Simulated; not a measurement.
This script drives the program, Python API.

Contents of `c2h5bosi.xyz`:
```text
10

B    -1.89680    0.43150    0.68870
C    -0.79150    0.33690   -0.35970
C     0.35630   -0.14060   -0.00250
O     1.35100   -0.69040    1.09770
Si    1.96310   -0.57210   -0.42880
H    -1.78650    0.16790    1.80130
H    -2.96410    0.90960    0.34030
H    -0.90950    0.65780   -1.39210
H     2.78900    0.65370   -0.56720
H     1.97190   -1.80550   -1.17480
```

Script `c2h5bosi_bde.py`:
```python
"""Cost of removing each kind of hydrogen from C2H5BOSi, fragments frozen."""

import logging
import sys

import dft as az

logging.basicConfig(stream=sys.stdout, format="%(levelname)s %(message)s")
log = logging.getLogger("calc")
log.setLevel(logging.INFO)

BASIS = "cc-pVDZ"
FUNCTIONAL = "r2scan0"


def energy(molecule, charge=0, unpaired=0):
    calc = molecule.calculation().basis(gaussian=BASIS).functional(FUNCTIONAL)
    if charge:
        calc = calc.charge(charge)
    if unpaired:
        calc = calc.spin("collinear", total=unpaired)
    return calc.run().report["free_energy_ev"]

def without(molecule, index):
    rest = az.Crystal.molecule()
    for i, site in enumerate(molecule.cartesian_sites):
        if i != index:
            rest = rest.atom(site.symbol, site.position_ang)
    return rest


def main() -> None:
    mol = az.Crystal.molecule_from_extxyz("c2h5bosi.xyz")

    whole = energy(mol, 0)
    hydrogen = energy(az.Crystal.molecule().atom("H", (0, 0, 0)), 0, 1)
    log.info(f"E(molecule) = {whole:.5f} eV, E(H) = {hydrogen:.5f} eV")
    for index in [6, 7, 9]:
        radical = energy(without(mol, index), 0, 1)
        log.info(f"H{index}: homolysis {(radical + hydrogen - whole):.3f} eV")
        anion = energy(without(mol, index), -1)
        log.info(f"H{index}: loss of a proton {(anion - whole):.3f} eV")


if __name__ == "__main__":
    main()
```

It is started by `python c2h5bosi_bde.py`. Estimate its wall time and peak memory on 1 thread of Arm Neoverse N1, on a shared host.

It took about 2.1 min, with a peak of 0.34 GiB, for 8 runs of the engine.

```console
$ python c2h5bosi_bde.py
INFO E(molecule) = -12748.66846 eV, E(H) = -13.58463 eV
INFO H6: homolysis 4.507 eV
INFO H6: loss of a proton 19.084 eV
INFO H7: homolysis 4.584 eV
INFO H7: loss of a proton 17.166 eV
INFO H9: homolysis 3.665 eV
INFO H9: loss of a proton 15.734 eV
```

Caveats:
- Total energies depend on the basis set; only differences at equal settings carry meaning.
- The geometry is a force-field or estimated start, not a minimum of this method, and the basis set is short of its limit. All parts are taken at fixed geometry, without zero-point energy.
- Anions want diffuse functions, which this basis lacks.
